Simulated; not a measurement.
# ZrSn3O8: the cell at several levels of theory, part 2 of 3

The system is ZrSn3O8 built on the tetragonal host prototype, a generated structure that needn't be the ground state.

Plane waves. The steps go on from the part before.

### Step 3. r2SCAN: cell and atoms

It starts from the cell of step 2.

Input file input.yaml:

```yaml
crystal:
  lattice:
    - [3.5377692074, 0.0, 0.0]
    - [0.0, 7.346426371, 0.0]
    - [0.0, 0.0, 5.4877781783]
  atoms:
    - { symbol: Sn, position: [0.5, 0.2516714518, 0.4921237122] }
    - { symbol: Sn, position: [0.0, 0.0, 0.0139140798] }
    - { symbol: O, position: [0.5, 0.0, 0.3264005126] }
    - { symbol: O, position: [0.0, 0.24874545, 0.1787265568] }
    - { symbol: O, position: [0.0, 0.2598741439, 0.6789257755] }
    - { symbol: O, position: [0.5, 0.0, 0.825843161] }
    - { symbol: Sn, position: [0.5, 0.7483285482, 0.4921237122] }
    - { symbol: Zr, position: [0.0, 0.5, -0.0027871315] }
    - { symbol: O, position: [0.5, 0.5, 0.3143097918] }
    - { symbol: O, position: [0.0, 0.75125455, 0.1787265568] }
    - { symbol: O, position: [0.0, 0.7401258561, 0.6789257755] }
    - { symbol: O, position: [0.5, 0.5, 0.8227674974] }
kpoints:
  mp_grid: { grid: [6, 4, 4] }
hamiltonian:
  xc: r2scan
scf:
  occupations: { method: fermi_dirac, width: 0.02 }
relax:
  f_tol: 0.005
  cell: {}
```

What it wrote:

```text
Engine: dft, x86_64-unknown-linux-gnu
Pseudopotentials: kind: paw
Pseudopotential: Sn, paw, valence charge 14, recommended cutoff 500 eV (meta_gga), Sn.paw
Pseudopotential: O, paw, valence charge 6, recommended cutoff 500 eV (meta_gga), O.paw
Pseudopotential: Zr, paw, valence charge 12, recommended cutoff 500 eV (meta_gga), Zr.paw
Functional definition: r2SCAN
  parameter k0 = 0.174
  parameter k1 = 0.065
  parameter a1 = 4.9479
  exchange = r2scan_x(k0 = k0, k1 = k1, a1 = a1)
  correlation = r2scan_c
Crystal: 12 atoms, lattice volume = 142.627 Å³
Basis set: ecut = 500 eV, 3623 PW (Γ), exchange–correlation on 108×216×180 points (64 copies of the dense FFT grid, shifted against one another)
Bands: 63, of which v1, the nominal top of the filled ones, is band 51 counted from 1 (50 counted from 0)
Symmetry: 4 space group operations
Space group: Pmm2 (ITA 25), of the structure as read, at distance tolerance 5.2e-5 Å
k-points: 36 of 96 (time reversal used)
Non-local potential: Sn, projectors of the file, l = 0: 2, l = 1: 2, l = 2: 2, l = 3: 2
Non-local potential: O, projectors of the file, l = 0: 2, l = 1: 2, l = 2: 1
Non-local potential: Zr, projectors of the file, l = 0: 3, l = 1: 2, l = 2: 2, l = 3: 2
PAW form: soft (Blöchl's): semilocal exchange-correlation on the pseudo side does not see the compensation charge
PAW frozen core: Sn, regenerated for the run's functional (the file was generated under x = pbe(κ = 0.804, μ = 0.2195149727645171), c = pbe(β = 0.06672455060314922))
PAW frozen core: O, regenerated for the run's functional (the file was generated under x = pbe(κ = 0.804, μ = 0.2195149727645171), c = pbe(β = 0.06672455060314922))
PAW frozen core: Zr, regenerated for the run's functional (the file was generated under x = pbe(κ = 0.804, μ = 0.2195149727645171), c = pbe(β = 0.06672455060314922))
PAW one-centre angular grid: Sn, 590 points (default); XC on 249 of its mesh's 2787 points in the sphere
PAW one-centre angular grid: O, 302 points (default); XC on 160 Gauss nodes
PAW one-centre angular grid: Zr, 590 points (default); XC on 160 Gauss nodes
Initial density: superposition of atomic densities (neutral atoms: chi_scale 0, normalization atom), corrected by the library's trained network
Initial wavefunctions: pseudopotential atomic-orbital guess
Functional: x = r2scan, c = r2scan; τ floored in thin density (d = 2e-4 eV/Å³)
SCF iter   1: F=—  HF=-26864.823163 eV  |F-HF|=—  |Δ(HF+E_count)|=         —  Δρ=1.23e-2  dr2=2.17e-1  dr2_τ=5.40e-1  ethr=1.77e-3  ⟨swp⟩=6.1  Hψ=8820  notcnv=0  defer=4
preconditioner: auto → Resta (q_TF=auto, 2.580 Å⁻¹)  ε∞=3.6  [insulator: Δε(μ)=2.110 eV  Ē_g=19.124 eV  σ=0.020 eV  W_gap=1.00  n_scr=44 (ndim 8)  ℏωp=31.1 eV  f_vac=0.026  D(μ)=0.00/eV (n_scr^D=0)  ε∞_Penn≈3.6]
SCF iter   2: F=—  HF=-26865.014760 eV  |F-HF|=—  |Δ(HF+E_count)|=   1.92e-1  Δρ=6.53e-3  dr2=3.23e-2  dr2_τ=5.63e-3  ethr=2.13e-4  ⟨swp⟩=2.1  Hψ=3937  notcnv=0  defer=232
SCF iter   3: F=—  HF=-26865.013409 eV  |F-HF|=—  |Δ(HF+E_count)|=   1.35e-3  Δρ=2.34e-3  dr2=5.08e-3  dr2_τ=5.64e-4  ethr=3.17e-5  ⟨swp⟩=2.8  Hψ=3989  notcnv=0  defer=88
automatic band count: iteration 3 solves 59 bands in place of 63: the levels show a gap, and the empty bands left out lie too high to hold charge; the band table lists the bands solved (type scf.n_extra_bands for more)
SCF iter   4: F=—  HF=-26865.013362 eV  |F-HF|=—  |Δ(HF+E_count)|=   4.71e-5  Δρ=8.60e-4  dr2=8.33e-4  dr2_τ=1.71e-4  ethr=4.98e-6  ⟨swp⟩=2.0  Hψ=3189  notcnv=0  defer=88
SCF iter   5: F=—  HF=-26865.013451 eV  |F-HF|=—  |Δ(HF+E_count)|=   8.93e-5  Δρ=1.85e-4  dr2=3.09e-5  dr2_τ=5.07e-6  ethr=8.17e-7  ⟨swp⟩=2.0  Hψ=3083  notcnv=0  defer=88
SCF iter   6: F=—  HF=-26865.013218 eV  |F-HF|=—  |Δ(HF+E_count)|=   2.33e-4  Δρ=4.84e-5  dr2=2.81e-6  dr2_τ=3.30e-7  ethr=3.02e-8  ⟨swp⟩=2.1  Hψ=3073  notcnv=0  defer=88
SCF iter   7: F=—  HF=-26865.013219 eV  |F-HF|=—  |Δ(HF+E_count)|=   6.01e-7  Δρ=2.31e-5  dr2=7.06e-7  dr2_τ=8.54e-8  ethr=2.76e-9  ⟨swp⟩=2.0  Hψ=3567  notcnv=0  defer=88
SCF iter   8: F=-26865.013219 eV  HF=-26865.013219 eV  |F-HF|=2.03e-8  |Δ(HF+E_count)|=   1.13e-7  Δρ=6.84e-6  dr2=7.31e-8  dr2_τ=6.12e-9  ethr=9.80e-11  ⟨swp⟩=4.0  Hψ=9344  notcnv=0
SCF 1 converged in 8 iterations: F = -26865.013219 eV  dr2 = 7.31e-8
relax step   1: F+E_penalty+E_count = -26865.01321877 eV  Δ(F+E_penalty+E_count) = +0.000e0 eV  max|allowed force component| = 3.252e-1 eV/Å  Δτ_max = 0.0000 Å  P = -6.984 GPa  Ω = 142.627 Å³  (8 SCF iters, dr2 threshold 1.00e-7 eV, accepted)
[... from here on, the SCF cycles and remarks between the steps are left out ...]
relax step   2: F+E_penalty+E_count = -26865.13163563 eV  Δ(F+E_penalty+E_count) = -1.184e-1 eV  max|allowed force component| = 1.051e-1 eV/Å  Δτ_max = 0.0328 Å  P = +1.384 GPa  Ω = 136.159 Å³  energy of the carried Pulay correction = +3.457e-3 eV  (7 SCF iters, dr2 threshold 1.20e-6 eV, accepted)
relax step   3: F+E_penalty+E_count = -26865.13663488 eV  Δ(F+E_penalty+E_count) = -4.999e-3 eV  max|allowed force component| = 9.389e-2 eV/Å  Δτ_max = 0.0102 Å  P = -0.090 GPa  Ω = 137.306 Å³  energy of the carried Pulay correction = +2.832e-3 eV  (6 SCF iters, dr2 threshold 1.20e-6 eV, accepted)
relax step   4: F+E_penalty+E_count = -26865.13756875 eV  Δ(F+E_penalty+E_count) = -9.339e-4 eV  max|allowed force component| = 4.204e-2 eV/Å  Δτ_max = 0.0054 Å  P = -0.196 GPa  Ω = 137.372 Å³  energy of the carried Pulay correction = +2.796e-3 eV  (5 SCF iters, dr2 threshold 5.51e-7 eV, accepted)
relax step   5: F+E_penalty+E_count = -26865.13799903 eV  Δ(F+E_penalty+E_count) = -4.303e-4 eV  max|allowed force component| = 2.800e-2 eV/Å  Δτ_max = 0.0033 Å  P = -0.063 GPa  Ω = 137.313 Å³  energy of the carried Pulay correction = +2.828e-3 eV  (5 SCF iters, dr2 threshold 3.83e-7 eV, accepted)
relax step   6: F+E_penalty+E_count = -26865.13832744 eV  Δ(F+E_penalty+E_count) = -3.284e-4 eV  max|allowed force component| = 9.733e-3 eV/Å  Δτ_max = 0.0049 Å  P = +0.042 GPa  Ω = 137.294 Å³  energy of the carried Pulay correction = +2.839e-3 eV  (6 SCF iters, dr2 threshold 1.24e-7 eV, accepted)
relax step   7: F+E_penalty+E_count = -26865.13852310 eV  Δ(F+E_penalty+E_count) = -1.957e-4 eV  max|allowed force component| = 3.458e-2 eV/Å  Δτ_max = 0.0063 Å  P = +0.009 GPa  Ω = 137.258 Å³  energy of the carried Pulay correction = +2.858e-3 eV  (7 SCF iters, dr2 threshold 3.44e-8 eV, accepted)
relax step   8: F+E_penalty+E_count = -26865.13853700 eV  Δ(F+E_penalty+E_count) = -1.390e-5 eV  max|allowed force component| = 2.354e-2 eV/Å  Δτ_max = 0.0015 Å  P = -0.011 GPa  Ω = 137.261 Å³  energy of the carried Pulay correction = +2.857e-3 eV  (5 SCF iters, dr2 threshold 7.47e-8 eV, accepted)
relax step   9: F+E_penalty+E_count = -26865.13856514 eV  Δ(F+E_penalty+E_count) = -2.813e-5 eV  max|allowed force component| = 1.316e-2 eV/Å  Δτ_max = 0.0013 Å  P = -0.005 GPa  Ω = 137.263 Å³  energy of the carried Pulay correction = +2.856e-3 eV  (5 SCF iters, dr2 threshold 3.46e-8 eV, accepted)
relax step  10: F+E_penalty+E_count = -26865.13856786 eV  Δ(F+E_penalty+E_count) = -2.723e-6 eV  max|allowed force component| = 1.162e-2 eV/Å  Δτ_max = 0.0011 Å  P = +0.010 GPa  Ω = 137.256 Å³  energy of the carried Pulay correction = +2.859e-3 eV  (5 SCF iters, dr2 threshold 1.08e-8 eV, rejected (line search))
relax step  11: F+E_penalty+E_count = -26865.13857550 eV  Δ(F+E_penalty+E_count) = -1.037e-5 eV  max|allowed force component| = 1.929e-3 eV/Å  Δτ_max = 0.0005 Å  P = -0.001 GPa  Ω = 137.259 Å³  energy of the carried Pulay correction = +2.857e-3 eV  (7 SCF iters, accepted)
relax step  12: F+E_penalty+E_count = -26865.13549158 eV  Δ(F+E_penalty+E_count) = +3.084e-3 eV  max|allowed force component| = 1.844e-3 eV/Å  Δτ_max = 0.0000 Å  P = +0.015 GPa  Ω = 137.259 Å³  stress off target by 1.64e-2 GPa  SCF on the basis re-selected at this cell (its energy is not comparable with the rows above)  (6 SCF iters)
basis re-selected at this cell: Δ(F+E_penalty+E_count) = +3.084e-3 eV, ΔP = +0.016 GPa vs the last step (what re-selecting the basis moved, of the pressure what is left beyond the Pulay correction that the steps carried, after the strain that the cell walked since its last selection, with what the two solves' SCF thresholds leave and, on support functions, any second-order correction that the steps lacked; it is no measure of the basis error at this ecutwfc). The dense FFT grid was sized anew with the basis: this SCF ran on 27×54×40 points, the steps before it on 27×54×45, so part of this shift can come from that change (see relax.cell in the input reference). This SCF's stress stands 1.64e-2 GPa from its target on what of the cell is left free (relax.cell.stress_tol is 5.00e-2 GPa) and its largest allowed force component is 1.84e-3 eV/Å (relax.f_tol is 5.00e-3 eV/Å): within both
SCF converged after 6 iterations
Free energy (F): -26865.135492 eV
Harris-Foulkes:  -26865.135492 eV  (|F-HF|=1.82e-11)
Internal energy: -26865.135492 eV  (E = F + TS)
E sigma→0 (E₀):  -26865.135492 eV
Fermi energy:    11.172004 eV
--- Per-component energies (eV) ---
  E_band       = -260.519577
  E_kinetic    = 2317.651030
  E_local      = -5041.422504  (includes V_loc(G=0)·N_el)
  E_nonlocal   = 366.110327
  E_hartree    = 2448.726095
  E_xc         = -1860.469979
  E_vxc        = -1361.457618  (∫ρ·V_xc dr)
  E_paw        = -16765.009497  (= ΣΔE_a)
  E_vpaw       = -1523.377475  (= ΣTr[D̂ρ^β])
  E_aug_tail   = 0.007892  (compensation charges beyond the density's cutoff)
  E_vtau       = 84.516383  (kinetic-family band-sum trace: ∫τ·v_τ [+ j·A + Jᵃ·Aᵃ] dr)
  E_ewald      = -8332.514545
  E_core_change = 1.785691  (= ΣΔE_core)
  E_smearing   = -0.000000  (= −TS)
  E_closure    = 0.000000  (closes the sum)
  Σ components = -26865.135492   (vs F -26865.135492, Δ=0.00e0)
--- Forces (eV/Å), atoms counted from 1 ---
  atom   1  Sn     0.00000000    -0.00139416    -0.00005815
  atom   2  Sn     0.00000000     0.00000000     0.00147218
  atom   3  O      0.00000000     0.00000000    -0.00042306
  atom   4  O     -0.00000000    -0.00048956     0.00019530
  atom   5  O      0.00000000    -0.00039412     0.00040964
  atom   6  O     -0.00000000    -0.00000000     0.00089262
  atom   7  Sn     0.00000000     0.00139416    -0.00005815
  atom   8  Zr    -0.00000000     0.00000000    -0.00184454
  atom   9  O     -0.00000000     0.00000000    -0.00103377
  atom  10  O      0.00000000     0.00048956     0.00019530
  atom  11  O     -0.00000000     0.00039412     0.00040964
  atom  12  O      0.00000000     0.00000000    -0.00016257
  max |Σ_I F_I| component: 5.55e-6 eV/Å
--- Stress (GPa, compression-positive) ---
        0.014528       0.000000       0.000000
        0.000000       0.016420      -0.000000
        0.000000      -0.000000       0.013658
  P = ⅓ Tr σ = 0.0149 GPa (0.149 kbar)
--- Band table (eV; the first three rows and the last of 36) ---
  k-point 0: bands = ["-38.6772", "-16.2580", "-16.2159", "-15.9673", "-11.3774", "-11.0837", "-11.0655", "-11.0173", "-10.7666", "-10.6640", "-10.6169", "-10.5979", "-10.5904", "-10.5171", "-10.5071", "-10.4923", "-10.4115", "-10.3814", "-10.3029", "-9.5380", "-8.0599", "-7.6637", "-7.3096", "-7.0116", "-6.9899", "-6.6694", "-6.1326", "3.5139", "3.6631", "4.9834", "5.4091", "5.7084", "5.8908", "6.6295", "6.6297", "6.7931", "7.0944", "7.3375", "7.5965", "8.4362", "8.4979", "8.6068", "8.6305", "8.7070", "8.9705", "9.1610", "9.4365", "9.4745", "9.6725", "9.7345", "9.9043", "12.3651", "14.2729", "15.1622", "15.5640", "16.4911", "17.4521", "18.0750", "18.2900", "18.7566", "19.5975", "19.6462", "20.3641"]
[... 3 lines left out ...]
--- Relaxed structure (11 steps of the walk, 10 accepted, 1 SCFs on fresh bases) ---
  F+E_penalty+E_count = -26865.13549158 eV   max|allowed force component| = 1.844e-3 eV/Å   (the final SCF, on the basis selected at the relaxed cell)
  cell:  # Å, volume = 137.2589 Å³
    - [3.516083847429752, 2.9536204373528888e-18, 4.526089362843803e-18]
    - [6.133400399750966e-18, 7.23593685198067, -9.091360062448805e-33]
    - [7.020857772885697e-18, -6.791243094563736e-33, 5.394939921168371]
  atoms:
    - { symbol: Sn, position: [0.5, 0.2511811113140367, 0.49401934530621844] }
    - { symbol: Sn, position: [2.5571679872484707e-19, -3.9970194153259344e-20, 0.010944383937430135] }
    - { symbol: O, position: [0.5, -3.9970194153259253e-20, 0.32702319085255205] }
    - { symbol: O, position: [-1.9536965857062634e-20, 0.2475027777864562, 0.180616995105021] }
    - { symbol: O, position: [2.8182987594230607e-19, 0.2570819304099697, 0.6793907271963713] }
    - { symbol: O, position: [0.5, -3.997019415325958e-20, 0.8261087954093556] }
    - { symbol: Sn, position: [0.5, 0.7488188886859634, 0.49401934530621844] }
    - { symbol: Zr, position: [3.964231660835183e-20, 0.49999999999999994, -0.0032475065093914906] }
    - { symbol: O, position: [0.5, 0.49999999999999994, 0.3144269018574587] }
    - { symbol: O, position: [-3.060295930891187e-19, 0.7524972222135436, 0.180616995105021] }
    - { symbol: O, position: [-3.619026947493e-19, 0.7429180695900305, 0.6793907271963713] }
    - { symbol: O, position: [0.5, 0.49999999999999994, 0.8166900993373739] }
```

Run time: 70 s. Hardware: 1 × NVIDIA H100 80GB HBM3 with 2 threads of AMD EPYC 7R13 (Zen 3), shared host; peak host memory 1.1 GiB.

Ionic steps:

| step | energy change (meV/atom) | largest force (eV/Å) | pressure (GPa) | volume (Å³/atom) |
| --- | --- | --- | --- | --- |
| 1 | 0.0 | 0.3252 | -6.98 | 11.886 |
| 2 | -9.9 | 0.1051 | 1.38 | 11.347 |
| 3 | -10.3 | 0.0939 | -0.09 | 11.442 |
| 4 | -10.4 | 0.0420 | -0.20 | 11.448 |
| 5 | -10.4 | 0.0280 | -0.06 | 11.443 |
| 6 | -10.4 | 0.0097 | 0.04 | 11.441 |
| 7 | -10.4 | 0.0346 | 0.01 | 11.438 |
| 8 | -10.4 | 0.0235 | -0.01 | 11.438 |
| 9 | -10.4 | 0.0132 | -0.01 | 11.439 |
| 10* | -10.4 | 0.0116 | 0.01 | 11.438 |
| 11 | -10.4 | 0.0019 | 0.00 | 11.438 |
| 12 | -10.2 | 0.0018 | 0.01 | 11.438 |

A star marks a trial step that the optimiser took back.

Step 12 solves the same cell on a plane-wave basis chosen anew, so the energy can jump there without a move.

The table lists every geometry solved, with passes on a fresh basis, whose energies don't compare exactly with the rows above.

|  | before | after | change |
| --- | --- | --- | --- |
| a (Å) | 3.538 | 3.516 | -0.61 % |
| b (Å) | 7.346 | 7.236 | -1.50 % |
| c (Å) | 5.488 | 5.395 | -1.69 % |
| volume (Å³/atom) | 11.886 | 11.438 | -3.76 % |
| shortest distance (Å) | 2.011 | 2.009 | -0.14 % |
| space group | Pmm2 | Pmm2 | same |

(Continued in part 3 of 3.)
